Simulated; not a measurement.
# BTe: one candidate of a structure search, part 2 of 3

Where does this trial cell of BTe go when cell and atoms are let free?

DFT PBE, scalar-relativistic, plane waves, PAW.

## Step 3: A loose first relaxation

Contents of input.yaml:

```yaml
crystal:
  lattice:
    - [3.70087977, 0.0, 0.0]
    - [0.0, 2.48634937, 2.40231189]
    - [0.0, -2.48634937, 2.40231189]
  atoms:
    - { symbol: B, position: [0.5, 0.56230544, 0.56230544] }
    - { symbol: Te, position: [0.0, 0.93769456, 0.93769456] }
basis:
  ecutwfc: 420
kpoints:
  mp_grid: { grid: [6, 6, 6] }
hamiltonian:
  xc: pbe
scf:
  occupations: { method: gaussian, width: 0.1 }
  lower_state_search: "off"
output:
  forces: true
  stress: true
  eigenvalues: true
relax:
  adjacent_minimum: "off"
  f_tol: 0.04
  max_steps: 70
  cell: { stress_tol: 0.4 }
```

On the command line:

```bash
$ dft run input.yaml --threads 1 --pin off --max-ram 2560MiB --backend cpu --events-out ev --progress --plain --runs-dir out
```

The log of the run:

```text
Warning: RAYON_NUM_THREADS=1 ignored (pool sized by the plan → 1); use --threads N
Engine: dft, x86_64-unknown-linux-gnu
Pseudopotentials: kind: paw
Pseudopotential: B, paw, valence charge 3, recommended cutoff 420 eV (normal), B.paw
Pseudopotential: Te, paw, valence charge 16, recommended cutoff 420 eV (normal), Te.paw
Functional definition: PBE
  parameter kappa = 0.804
  parameter beta = 0.06672455060314922
  exchange = pbe_x(kappa = kappa, mu = beta*pi^2/3)
  correlation = pbe_c(beta = beta)
Crystal: 2 atoms, lattice volume = 44.211 Å³
Basis set: ecut = 420 eV, 861 PW (Γ), exchange–correlation on 50×48×48 points (8 copies of the dense FFT grid, shifted against one another)
Bands: 14, of which v1, the nominal top of the filled ones, is band 10 counted from 1 (9 counted from 0)
Symmetry: 4 space group operations
Space group: Amm2 (ITA 38), of the structure as read, at distance tolerance 3.5e-5 Å
k-points: 52 of 216 (time reversal used)
Non-local potential: B, projectors of the file, l = 0: 2, l = 1: 2, l = 2: 1
Non-local potential: Te, projectors of the file, l = 0: 2, l = 1: 2, l = 2: 2, l = 3: 2
PAW form: soft (Blöchl's): semilocal exchange-correlation on the pseudo side does not see the compensation charge
PAW one-centre angular grid: B, 110 points (default); XC on 64 Gauss nodes
PAW one-centre angular grid: Te, 590 points (default); XC on 64 Gauss nodes
Initial density: superposition of atomic densities (neutral atoms: chi_scale 0, normalization atom), corrected by the library's trained network
Initial wavefunctions: pseudopotential atomic-orbital guess
Functional: x = pbe(κ = 0.804, μ = 0.2195149727645171), c = pbe(β = 0.06672455060314922)
SCF iter   1: F=—  HF=-7132.472394 eV  |F-HF|=—  |Δ(HF+E_count)|=         —  Δρ=4.19e-3  dr2=1.55e-2  ethr=1.77e-3  ⟨swp⟩=5.5  Hψ=4300  notcnv=0
preconditioner: auto → none  [metal: Δε(μ)=0.086 eV  Ē_g=9.150 eV  σ=0.100 eV  W_gap=0.44  n_scr=6 (ndim 8)  ℏωp=16.8 eV  f_vac=0.000  D(μ)=0.80/eV (n_scr^D=2)  sad-step TF]
SCF iter   2: F=—  HF=-7132.470190 eV  |F-HF|=—  |Δ(HF+E_count)|=   2.20e-3  Δρ=2.87e-3  dr2=8.03e-3  ethr=8.15e-5  ⟨swp⟩=1.0  Hψ=1146  notcnv=0
SCF iter   3: F=—  HF=-7132.468399 eV  |F-HF|=—  |Δ(HF+E_count)|=   1.79e-3  Δρ=8.40e-4  dr2=4.37e-4  ethr=4.23e-5  ⟨swp⟩=1.7  Hψ=795  notcnv=0
SCF iter   4: F=—  HF=-7132.468265 eV  |F-HF|=—  |Δ(HF+E_count)|=   1.35e-4  Δρ=2.03e-4  dr2=1.55e-5  ethr=2.30e-6  ⟨swp⟩=3.0  Hψ=1282  notcnv=0
SCF iter   5: F=—  HF=-7132.468288 eV  |F-HF|=—  |Δ(HF+E_count)|=   2.33e-5  Δρ=4.63e-5  dr2=6.72e-7  ethr=8.13e-8  ⟨swp⟩=2.2  Hψ=996  notcnv=0
SCF iter   6: F=—  HF=-7132.468288 eV  |F-HF|=—  |Δ(HF+E_count)|=   2.94e-7  Δρ=1.74e-5  dr2=1.33e-7  ethr=5.26e-10  ⟨swp⟩=7.5  Hψ=3915  notcnv=0
SCF iter   7: F=-7132.468288 eV  HF=-7132.468288 eV  |F-HF|=1.64e-9  |Δ(HF+E_count)|=   2.98e-9  Δρ=2.51e-6  dr2=3.72e-9  ethr=5.26e-10  ⟨swp⟩=5.6  Hψ=2943  notcnv=0
SCF 1 converged in 7 iterations: F = -7132.468288 eV  dr2 = 3.72e-9
relax step   1: F+E_penalty+E_count = -7132.46828841 eV  Δ(F+E_penalty+E_count) = +0.000e0 eV  max|allowed force component| = 1.168e0 eV/Å  Δτ_max = 0.0000 Å  P = -7.765 GPa  Ω = 44.211 Å³  (7 SCF iters, dr2 threshold 1.00e-7 eV, accepted)
Crystal: 2 atoms, lattice volume = 39.833 Å³
Basis set: ecut = 420 eV, 765 PW (Γ), exchange–correlation on 50×48×48 points (8 copies of the dense FFT grid, shifted against one another)
Initial density: handed on by an earlier stage of this run
Initial wavefunctions: those handed on with the density
iter 1 solved again at ethr=1.75e-3 eV; its pass at ethr=3.10e-3 eV (dr2=3.32e-1 eV) is discarded
SCF iter   1: F=—  HF=-7132.959962 eV  |F-HF|=—  |Δ(HF+E_count)|=         —  Δρ=2.42e-2  dr2=3.32e-1  ethr=1.75e-3  ⟨swp⟩=1.0  Hψ=5411  notcnv=0
preconditioner: auto → none  [insulator: Δε(μ)=0.213 eV  Ē_g=10.231 eV  σ=0.100 eV  W_gap=0.52  n_scr=6 (ndim 8)  ℏωp=17.7 eV  f_vac=0.000  D(μ)=0.95/eV (n_scr^D=6)  ε∞_Penn≈4.0]
SCF iter   2: F=—  HF=-7132.881456 eV  |F-HF|=—  |Δ(HF+E_count)|=   7.85e-2  Δρ=9.56e-3  dr2=4.54e-2  ethr=1.74e-3  ⟨swp⟩=2.0  Hψ=961  notcnv=0
SCF iter   3: F=—  HF=-7132.870050 eV  |F-HF|=—  |Δ(HF+E_count)|=   1.14e-2  Δρ=9.88e-4  dr2=1.88e-4  ethr=2.39e-4  ⟨swp⟩=2.0  Hψ=1077  notcnv=0
SCF iter   4: F=—  HF=-7132.870244 eV  |F-HF|=—  |Δ(HF+E_count)|=   1.95e-4  Δρ=1.67e-4  dr2=6.68e-6  ethr=9.88e-7  ⟨swp⟩=2.2  Hψ=1093  notcnv=0
SCF iter   5: F=—  HF=-7132.870252 eV  |F-HF|=—  |Δ(HF+E_count)|=   7.31e-6  Δρ=3.80e-5  dr2=2.68e-7  ethr=3.52e-8  ⟨swp⟩=2.0  Hψ=1202  notcnv=0
SCF iter   6: F=-7132.870252 eV  HF=-7132.870252 eV  |F-HF|=9.33e-9  |Δ(HF+E_count)|=   5.79e-7  Δρ=7.49e-6  dr2=1.58e-8  ethr=1.05e-9  ⟨swp⟩=7.0  Hψ=3717  notcnv=0
SCF 2 converged in 6 iterations: F = -7132.870252 eV  dr2 = 1.58e-8
relax step   2: F+E_penalty+E_count = -7132.87025220 eV  Δ(F+E_penalty+E_count) = -4.020e-1 eV  max|allowed force component| = 1.322e-1 eV/Å  Δτ_max = 0.1950 Å  P = +2.710 GPa  Ω = 39.833 Å³  energy of the carried Pulay correction = +1.537e-3 eV  (6 SCF iters, dr2 threshold 2.00e-7 eV, accepted)
Crystal: 2 atoms, lattice volume = 42.243 Å³
Basis set: ecut = 420 eV, 819 PW (Γ), exchange–correlation on 50×48×48 points (8 copies of the dense FFT grid, shifted against one another)
iter 1 solved again at ethr=7.86e-5 eV; its pass at ethr=3.10e-3 eV (dr2=1.49e-2 eV) is discarded
SCF iter   1: F=—  HF=-7132.937165 eV  |F-HF|=—  |Δ(HF+E_count)|=         —  Δρ=4.61e-3  dr2=1.53e-2  ethr=7.86e-5  ⟨swp⟩=1.5  Hψ=5270  notcnv=0
preconditioner: auto → none  [metal: Δε(μ)=0.050 eV  Ē_g=10.224 eV  σ=0.100 eV  W_gap=0.27  n_scr=6 (ndim 8)  ℏωp=17.1 eV  f_vac=0.000  D(μ)=0.75/eV (n_scr^D=0)]
SCF iter   2: F=—  HF=-7132.934251 eV  |F-HF|=—  |Δ(HF+E_count)|=   2.91e-3  Δρ=1.74e-3  dr2=1.68e-3  ethr=7.86e-5  ⟨swp⟩=1.2  Hψ=737  notcnv=0
SCF iter   3: F=—  HF=-7132.934047 eV  |F-HF|=—  |Δ(HF+E_count)|=   2.04e-4  Δρ=3.73e-4  dr2=4.65e-5  ethr=8.86e-6  ⟨swp⟩=1.8  Hψ=803  notcnv=0
SCF iter   4: F=—  HF=-7132.934079 eV  |F-HF|=—  |Δ(HF+E_count)|=   3.24e-5  Δρ=6.79e-5  dr2=1.39e-6  ethr=2.45e-7  ⟨swp⟩=2.0  Hψ=963  notcnv=0
iter 5 did not close the SCF: its close was put off for the readings that it lacked (scf_convergence_deferred on its scf_iter line)
SCF iter   5: F=-7132.934080 eV  HF=-7132.934080 eV  |F-HF|=1.51e-7  |Δ(HF+E_count)|=   5.33e-7  Δρ=2.16e-5  dr2=9.32e-8  ethr=7.31e-9  ⟨swp⟩=2.0  Hψ=1224  notcnv=0
SCF iter   6: F=-7132.934080 eV  HF=-7132.934080 eV  |F-HF|=5.41e-9  |Δ(HF+E_count)|=   1.69e-7  Δρ=5.19e-6  dr2=7.66e-9  ethr=4.90e-10  ⟨swp⟩=3.9  Hψ=3714  notcnv=0
SCF 3 converged in 6 iterations: F = -7132.934080 eV  dr2 = 7.66e-9
relax step   3: F+E_penalty+E_count = -7132.93407976 eV  Δ(F+E_penalty+E_count) = -6.383e-2 eV  max|allowed force component| = 5.026e-2 eV/Å  Δτ_max = 0.0268 Å  P = +2.100 GPa  Ω = 42.243 Å³  energy of the carried Pulay correction = +6.716e-4 eV  (6 SCF iters, dr2 threshold 2.00e-7 eV, accepted)
[... from here on, the SCF cycles and remarks between the steps are left out ...]
relax step   4: F+E_penalty+E_count = -7132.96104281 eV  Δ(F+E_penalty+E_count) = -2.696e-2 eV  max|allowed force component| = 2.528e-1 eV/Å  Δτ_max = 0.0279 Å  P = +0.260 GPa  Ω = 45.533 Å³  energy of the carried Pulay correction = -4.350e-4 eV  (6 SCF iters, dr2 threshold 2.00e-7 eV, accepted)
relax step   5: F+E_penalty+E_count = -7132.98318771 eV  Δ(F+E_penalty+E_count) = -2.214e-2 eV  max|allowed force component| = 3.249e-1 eV/Å  Δτ_max = 0.0923 Å  P = +2.323 GPa  Ω = 49.469 Å³  energy of the carried Pulay correction = -1.657e-3 eV  (6 SCF iters, dr2 threshold 2.00e-7 eV, accepted)
relax step   6: F+E_penalty+E_count = -7133.00763495 eV  Δ(F+E_penalty+E_count) = -2.445e-2 eV  max|allowed force component| = 3.681e-2 eV/Å  Δτ_max = 0.0213 Å  P = -0.030 GPa  Ω = 54.063 Å³  energy of the carried Pulay correction = -2.960e-3 eV  (6 SCF iters, dr2 threshold 2.00e-7 eV, accepted)
relax step   7: F+E_penalty+E_count = -7133.00744850 eV  Δ(F+E_penalty+E_count) = +1.865e-4 eV  max|allowed force component| = 4.543e-2 eV/Å  Δτ_max = 0.0044 Å  P = +0.099 GPa  Ω = 55.643 Å³  energy of the carried Pulay correction = -3.381e-3 eV  (5 SCF iters, dr2 threshold 2.00e-7 eV, accepted)
relax step   8: F+E_penalty+E_count = -7133.01093732 eV  Δ(F+E_penalty+E_count) = -3.489e-3 eV  max|allowed force component| = 1.510e-3 eV/Å  Δτ_max = 0.0014 Å  P = +0.011 GPa  Ω = 55.026 Å³  energy of the carried Pulay correction = -3.218e-3 eV  (5 SCF iters, dr2 threshold 2.00e-7 eV, accepted)
relax step   9: F+E_penalty+E_count = -7133.01202365 eV  Δ(F+E_penalty+E_count) = -1.086e-3 eV  max|allowed force component| = 2.686e-2 eV/Å  Δτ_max = 0.0013 Å  P = -0.017 GPa  Ω = 54.835 Å³  energy of the carried Pulay correction = -3.167e-3 eV  (6 SCF iters, accepted)
relax step  10: F+E_penalty+E_count = -7133.01534100 eV  Δ(F+E_penalty+E_count) = -3.317e-3 eV  max|allowed force component| = 1.339e-1 eV/Å  Δτ_max = 0.0339 Å  P = +0.095 GPa  Ω = 55.593 Å³  energy of the carried Pulay correction = -3.368e-3 eV  (7 SCF iters, accepted)
relax step  11: F+E_penalty+E_count = -7133.02131801 eV  Δ(F+E_penalty+E_count) = -5.977e-3 eV  max|allowed force component| = 1.374e-3 eV/Å  Δτ_max = 0.0039 Å  P = -0.158 GPa  Ω = 54.573 Å³  energy of the carried Pulay correction = -3.097e-3 eV  (6 SCF iters, dr2 threshold 2.00e-7 eV, accepted)
relax step  12: F+E_penalty+E_count = -7133.02411001 eV  Δ(F+E_penalty+E_count) = -2.792e-3 eV  max|allowed force component| = 5.489e-3 eV/Å  Δτ_max = 0.0052 Å  P = -0.190 GPa  Ω = 52.968 Å³  energy of the carried Pulay correction = -2.661e-3 eV  (7 SCF iters, accepted)
relax step  13: F+E_penalty+E_count = -7133.02772173 eV  Δ(F+E_penalty+E_count) = -3.612e-3 eV  max|allowed force component| = 3.582e-2 eV/Å  Δτ_max = 0.0130 Å  P = +0.142 GPa  Ω = 50.041 Å³  energy of the carried Pulay correction = -1.826e-3 eV  (5 SCF iters, dr2 threshold 2.00e-7 eV, accepted)
relax step  14: F+E_penalty+E_count = -7133.03661657 eV  Δ(F+E_penalty+E_count) = -8.895e-3 eV  max|allowed force component| = 3.928e-2 eV/Å  Δτ_max = 0.0072 Å  P = -0.215 GPa  Ω = 48.410 Å³  energy of the carried Pulay correction = -1.338e-3 eV  (5 SCF iters, dr2 threshold 2.00e-7 eV, accepted)
relax step  15: F+E_penalty+E_count = -7133.05048551 eV  Δ(F+E_penalty+E_count) = -1.387e-2 eV  max|allowed force component| = 1.034e-1 eV/Å  Δτ_max = 0.0059 Å  P = -0.129 GPa  Ω = 45.996 Å³  energy of the carried Pulay correction = -5.842e-4 eV  (6 SCF iters, dr2 threshold 2.00e-7 eV, accepted)
relax step  16: F+E_penalty+E_count = -7133.07278382 eV  Δ(F+E_penalty+E_count) = -2.230e-2 eV  max|allowed force component| = 1.588e-1 eV/Å  Δτ_max = 0.0123 Å  P = -0.503 GPa  Ω = 43.449 Å³  energy of the carried Pulay correction = +2.564e-4 eV  (6 SCF iters, dr2 threshold 2.00e-7 eV, accepted)
relax step  17: F+E_penalty+E_count = -7133.08824294 eV  Δ(F+E_penalty+E_count) = -1.546e-2 eV  max|allowed force component| = 1.775e-1 eV/Å  Δτ_max = 0.0243 Å  P = +0.138 GPa  Ω = 40.346 Å³  energy of the carried Pulay correction = +1.349e-3 eV  (6 SCF iters, dr2 threshold 2.00e-7 eV, accepted)
relax step  18: F+E_penalty+E_count = -7133.06097680 eV  Δ(F+E_penalty+E_count) = +2.727e-2 eV  max|allowed force component| = 2.051e-1 eV/Å  Δτ_max = 0.1122 Å  P = +0.243 GPa  Ω = 37.648 Å³  energy of the carried Pulay correction = +2.367e-3 eV  (6 SCF iters, dr2 threshold 2.00e-7 eV, rejected (line search))
relax step  19: F+E_penalty+E_count = -7133.10908634 eV  Δ(F+E_penalty+E_count) = -2.084e-2 eV  max|allowed force component| = 3.500e-2 eV/Å  Δτ_max = 0.0716 Å  P = -1.395 GPa  Ω = 38.196 Å³  energy of the carried Pulay correction = +2.154e-3 eV  (6 SCF iters, accepted)
relax step  20: F+E_penalty+E_count = -7133.14116431 eV  Δ(F+E_penalty+E_count) = -3.208e-2 eV  max|allowed force component| = 2.477e-1 eV/Å  Δτ_max = 0.0501 Å  P = +0.167 GPa  Ω = 35.830 Å³  energy of the carried Pulay correction = +3.091e-3 eV  (6 SCF iters, dr2 threshold 2.00e-7 eV, accepted)
relax step  21: F+E_penalty+E_count = -7133.17196970 eV  Δ(F+E_penalty+E_count) = -3.081e-2 eV  max|allowed force component| = 1.509e-1 eV/Å  Δτ_max = 0.0993 Å  P = +4.228 GPa  Ω = 32.509 Å³  energy of the carried Pulay correction = +4.503e-3 eV  (6 SCF iters, dr2 threshold 2.00e-7 eV, accepted)
relax step  22: F+E_penalty+E_count = -7133.16818382 eV  Δ(F+E_penalty+E_count) = +3.786e-3 eV  max|allowed force component| = 9.697e-2 eV/Å  Δτ_max = 0.0204 Å  P = -0.303 GPa  Ω = 34.638 Å³  energy of the carried Pulay correction = +3.584e-3 eV  (6 SCF iters, dr2 threshold 2.00e-7 eV, rejected (line search))
relax step  23: F+E_penalty+E_count = -7133.18804288 eV  Δ(F+E_penalty+E_count) = -1.607e-2 eV  max|allowed force component| = 1.036e-1 eV/Å  Δτ_max = 0.0344 Å  P = +0.987 GPa  Ω = 33.643 Å³  energy of the carried Pulay correction = +4.007e-3 eV  (7 SCF iters, accepted)
relax step  24: F+E_penalty+E_count = -7133.19013310 eV  Δ(F+E_penalty+E_count) = -2.090e-3 eV  max|allowed force component| = 5.469e-2 eV/Å  Δτ_max = 0.0347 Å  P = -0.757 GPa  Ω = 34.613 Å³  energy of the carried Pulay correction = +3.594e-3 eV  (6 SCF iters, dr2 threshold 2.00e-7 eV, accepted)
relax step  25: F+E_penalty+E_count = -7133.19390951 eV  Δ(F+E_penalty+E_count) = -3.776e-3 eV  max|allowed force component| = 9.433e-3 eV/Å  Δτ_max = 0.0189 Å  P = -0.027 GPa  Ω = 34.141 Å³  energy of the carried Pulay correction = +3.794e-3 eV  (6 SCF iters, dr2 threshold 2.00e-7 eV, accepted)
relax step  26: F+E_penalty+E_count = -7133.20828532 eV  Δ(F+E_penalty+E_count) = -1.438e-2 eV  max|allowed force component| = 7.416e-3 eV/Å  Δτ_max = 0.0000 Å  P = +0.526 GPa  Ω = 34.141 Å³  stress off target by 1.58e0 GPa  SCF on the basis re-selected at this cell (its energy is not comparable with the rows above)  (6 SCF iters)
relax step  27: F+E_penalty+E_count = -7133.21037295 eV  Δ(F+E_penalty+E_count) = -2.088e-3 eV  max|allowed force component| = 1.356e-2 eV/Å  Δτ_max = 0.0148 Å  P = +0.376 GPa  Ω = 34.302 Å³  energy of the carried Pulay correction = -8.531e-5 eV  (6 SCF iters, dr2 threshold 2.00e-7 eV, accepted)
relax step  28: F+E_penalty+E_count = -7133.21063348 eV  Δ(F+E_penalty+E_count) = -2.605e-4 eV  max|allowed force component| = 3.614e-2 eV/Å  Δτ_max = 0.0087 Å  P = -0.230 GPa  Ω = 34.697 Å³  energy of the carried Pulay correction = -2.788e-4 eV  (6 SCF iters, dr2 threshold 2.00e-7 eV, accepted)
relax step  29: F+E_penalty+E_count = -7133.21120537 eV  Δ(F+E_penalty+E_count) = -5.719e-4 eV  max|allowed force component| = 8.565e-3 eV/Å  Δτ_max = 0.0071 Å  P = -0.032 GPa  Ω = 34.605 Å³  energy of the carried Pulay correction = -2.336e-4 eV  (6 SCF iters, dr2 threshold 2.00e-7 eV, accepted)
iter 1 solved again at ethr=9.90e-8 eV; its pass at ethr=3.10e-3 eV (dr2=1.88e-5 eV) is discarded
SCF iter   1: F=—  HF=-7133.211391 eV  |F-HF|=—  |Δ(HF+E_count)|=         —  Δρ=1.46e-4  dr2=1.85e-7  ethr=9.90e-8  ⟨swp⟩=3.1  Hψ=6004  notcnv=0
preconditioner: auto → none  [metal: Δε(μ)=0.012 eV  Ē_g=10.608 eV  σ=0.100 eV  W_gap=0.07  n_scr=8 (ndim 8)  ℏωp=18.9 eV  f_vac=0.000  D(μ)=1.31/eV (n_scr^D=8)]
SCF iter   2: F=—  HF=-7133.211436 eV  |F-HF|=—  |Δ(HF+E_count)|=   4.51e-5  Δρ=7.32e-5  dr2=4.52e-8  ethr=9.72e-10  ⟨swp⟩=2.2  Hψ=1071  notcnv=0
iter 3 did not close the SCF: its close was put off for the readings that it lacked (scf_convergence_deferred on its scf_iter line)
SCF iter   3: F=-7133.211448 eV  HF=-7133.211448 eV  |F-HF|=2.70e-8  |Δ(HF+E_count)|=   1.24e-5  Δρ=3.51e-6  dr2=2.87e-10  ethr=2.38e-10  ⟨swp⟩=2.0  Hψ=898  notcnv=0
iter 4 did not close the SCF: its close was put off for the readings that it lacked (scf_convergence_deferred on its scf_iter line)
SCF iter   4: F=-7133.211448 eV  HF=-7133.211448 eV  |F-HF|=6.37e-12  |Δ(HF+E_count)|=   2.71e-8  Δρ=1.86e-7  dr2=4.53e-12  ethr=1.51e-12  ⟨swp⟩=2.0  Hψ=1225  notcnv=0
iter 5 did not close the SCF: its close was put off for the readings that it lacked (scf_convergence_deferred on its scf_iter line)
SCF iter   5: F=-7133.211448 eV  HF=-7133.211448 eV  |F-HF|=9.09e-13  |Δ(HF+E_count)|=  7.28e-12  Δρ=3.89e-8  dr2=2.32e-13  ethr=1.00e-12  ⟨swp⟩=1.0  Hψ=728  notcnv=0
iter 6 did not close the SCF: its close was put off for the readings that it lacked (scf_convergence_deferred on its scf_iter line)
SCF iter   6: F=-7133.211448 eV  HF=-7133.211448 eV  |F-HF|=4.55e-12  |Δ(HF+E_count)|=  3.64e-12  Δρ=8.01e-9  dr2=6.57e-15  ethr=1.00e-12  ⟨swp⟩=1.0  Hψ=728  notcnv=0
SCF iter   7: F=-7133.211448 eV  HF=-7133.211448 eV  |F-HF|=5.46e-12  |Δ(HF+E_count)|=  9.09e-12  Δρ=2.55e-9  dr2=2.01e-15  ethr=1.00e-12  ⟨swp⟩=2.1  Hψ=2043  notcnv=0
SCF 30 converged in 7 iterations: F = -7133.211448 eV  dr2 = 2.01e-15
relax step  30: F+E_penalty+E_count = -7133.21144823 eV  Δ(F+E_penalty+E_count) = -2.429e-4 eV  max|allowed force component| = 8.482e-3 eV/Å  Δτ_max = 0.0000 Å  P = -0.028 GPa  Ω = 34.605 Å³  stress off target by 2.07e-1 GPa  SCF on the basis re-selected at this cell (its energy is not comparable with the rows above)  (7 SCF iters)
basis re-selected at this cell: Δ(F+E_penalty+E_count) = -2.429e-4 eV, ΔP = +0.004 GPa vs the last step (what re-selecting the basis moved, of the pressure what is left beyond the Pulay correction that the steps carried, after the strain that the cell walked since its last selection, with what the two solves' SCF thresholds leave and, on support functions, any second-order correction that the steps lacked; it is no measure of the basis error at this ecutwfc). This SCF's stress stands 2.07e-1 GPa from its target on what of the cell is left free (relax.cell.stress_tol is 4.00e-1 GPa) and its largest allowed force component is 8.48e-3 eV/Å (relax.f_tol is 4.00e-2 eV/Å): within both
SCF converged after 7 iterations
Free energy (F): -7133.211448 eV
Harris-Foulkes:  -7133.211448 eV  (|F-HF|=5.46e-12)
Internal energy: -7133.204881 eV  (E = F + TS)
E sigma→0 (E₀):  -7133.208164 eV
Entropy (-TS):   -0.006567 eV (-3.284 meV/atom)
Fermi energy:    12.012578 eV
--- Per-component energies (eV) ---
  E_band       = -204.672208
  E_kinetic    = 221.977252
  E_local      = -1071.615267  (includes V_loc(G=0)·N_el)
  E_nonlocal   = -296.749568
  E_hartree    = 732.245129
  E_xc         = -154.778741
  E_vxc        = -140.256458  (∫ρ·V_xc dr)
  E_paw        = -4740.829512  (= ΣΔE_a)
  E_vpaw       = -382.518232  (= ΣTr[D̂ρ^β])
  E_aug_tail   = -0.000192  (compensation charges beyond the density's cutoff)
  E_ewald      = -1823.453981
  E_smearing   = -0.006567  (= −TS)
  E_closure    = 0.000000  (closes the sum)
  Σ components = -7133.211448   (vs F -7133.211448, Δ=0.00e0)
--- Forces (eV/Å), atoms counted from 1 ---
  atom   1  B     -0.00000000     0.00000000    -0.00848225
  atom   2  Te     0.00000000    -0.00000000     0.00848224
  max |Σ_I F_I| component: 1.05e-8 eV/Å
--- Stress (GPa, compression-positive) ---
       -0.207451      -0.000000       0.000000
       -0.000000      -0.041129       0.000000
        0.000000       0.000000       0.163320
  P = ⅓ Tr σ = -0.0284 GPa (-0.284 kbar)
--- Band table (eV; the first three rows and the last of 52) ---
  k-point 0: bands = ["-25.8640", "-25.7999", "-25.7999", "-25.7983", "-25.7965", "-3.1636", "9.5665", "10.6914", "10.8064", "10.8547", "14.6604", "15.0590", "16.4938", "19.7190"]
  k-point 1: bands = ["-25.8614", "-25.8010", "-25.7994", "-25.7979", "-25.7932", "-2.7773", "7.7947", "9.9668", "9.9869", "11.9649", "14.4702", "16.1780", "17.9350", "18.5470"]
  k-point 2: bands = ["-25.8567", "-25.8044", "-25.7998", "-25.7986", "-25.7823", "-1.7168", "4.6362", "8.9708", "11.0714", "11.8175", "14.8692", "16.2806", "17.9030", "18.6951"]
  k-point 51: bands = ["-25.8235", "-25.8123", "-25.8091", "-25.7932", "-25.7751", "1.3950", "5.0206", "5.5543", "6.9007", "11.4849", "12.4015", "14.7688", "15.5393", "23.3594"]
--- Relaxed structure (28 steps of the walk, 26 accepted, 2 SCFs on fresh bases) ---
  F+E_penalty+E_count = -7133.21144823 eV   max|allowed force component| = 8.482e-3 eV/Å   (the final SCF, on the basis selected at the relaxed cell)
  cell:  # Å, volume = 34.6054 Å³
    - [3.2719276008146765, 0.0, 0.0]
    - [0.0, 1.75800249179569, 3.0080934046756056]
    - [0.0, -1.75800249179569, 3.0080934046756056]
  atoms:
    - { symbol: B, position: [0.5, 0.5856687103937555, 0.5856687103937555] }
    - { symbol: Te, position: [0.0, 0.9143312896062443, 0.9143312896062443] }
```

It took 82 s on 1 thread of Intel Xeon at 2.70GHz, shared host; peak memory 0.37 GiB.

Step by step:

```csv
step,energy from step 1 (eV/cell),largest force component (eV/Å),pressure (GPa),volume (Å³)
1,0.0000,1.1679,-7.77,44.21
2,-0.4020,0.1322,2.71,39.83
3,-0.4658,0.0503,2.10,42.24
4,-0.4928,0.2528,0.26,45.53
5,-0.5149,0.3249,2.32,49.47
6,-0.5393,0.0368,-0.03,54.06
7,-0.5392,0.0454,0.10,55.64
8,-0.5426,0.0015,0.01,55.03
9,-0.5437,0.0269,-0.02,54.84
10,-0.5471,0.1339,0.09,55.59
11,-0.5530,0.0014,-0.16,54.57
12,-0.5558,0.0055,-0.19,52.97
13,-0.5594,0.0358,0.14,50.04
14,-0.5683,0.0393,-0.22,48.41
15,-0.5822,0.1034,-0.13,46.00
16,-0.6045,0.1588,-0.50,43.45
17,-0.6200,0.1775,0.14,40.35
18,-0.5927,0.2051,0.24,37.65
19,-0.6408,0.0350,-1.39,38.20
20,-0.6729,0.2477,0.17,35.83
21,-0.7037,0.1509,4.23,32.51
22,-0.6999,0.0970,-0.30,34.64
23,-0.7198,0.1036,0.99,33.64
24,-0.7218,0.0547,-0.76,34.61
25,-0.7256,0.0094,-0.03,34.14
26,-0.7400,0.0074,0.53,34.14
27,-0.7421,0.0136,0.38,34.30
28,-0.7423,0.0361,-0.23,34.70
29,-0.7429,0.0086,-0.03,34.61
30,-0.7432,0.0085,-0.03,34.61
```

Step 1 is the start. Steps 26, 30 each repeat the geometry before them on a plane-wave basis chosen anew, so the energy can jump there without any move. Steps 18, 22 were tried and not accepted.

Lengths and angles in the start's conventional setting:

|  | before | after | change |
| --- | --- | --- | --- |
| a (Å) | 3.701 | 3.272 | -11.6 % |
| b (Å) | 4.973 | 3.516 | -29.3 % |
| c (Å) | 4.805 | 6.016 | +25.2 % |
| volume (Å³/atom) | 22.11 | 17.30 | -21.7 % |
| shortest distance (Å) | 2.584 | 2.566 | -0.7 % |
| space group (0.01 Å) | Amm2 | Amm2 | same |

The run keeps the 4 symmetry operations of the start, so it could not have lowered the symmetry.

[end of part 2 of 3]
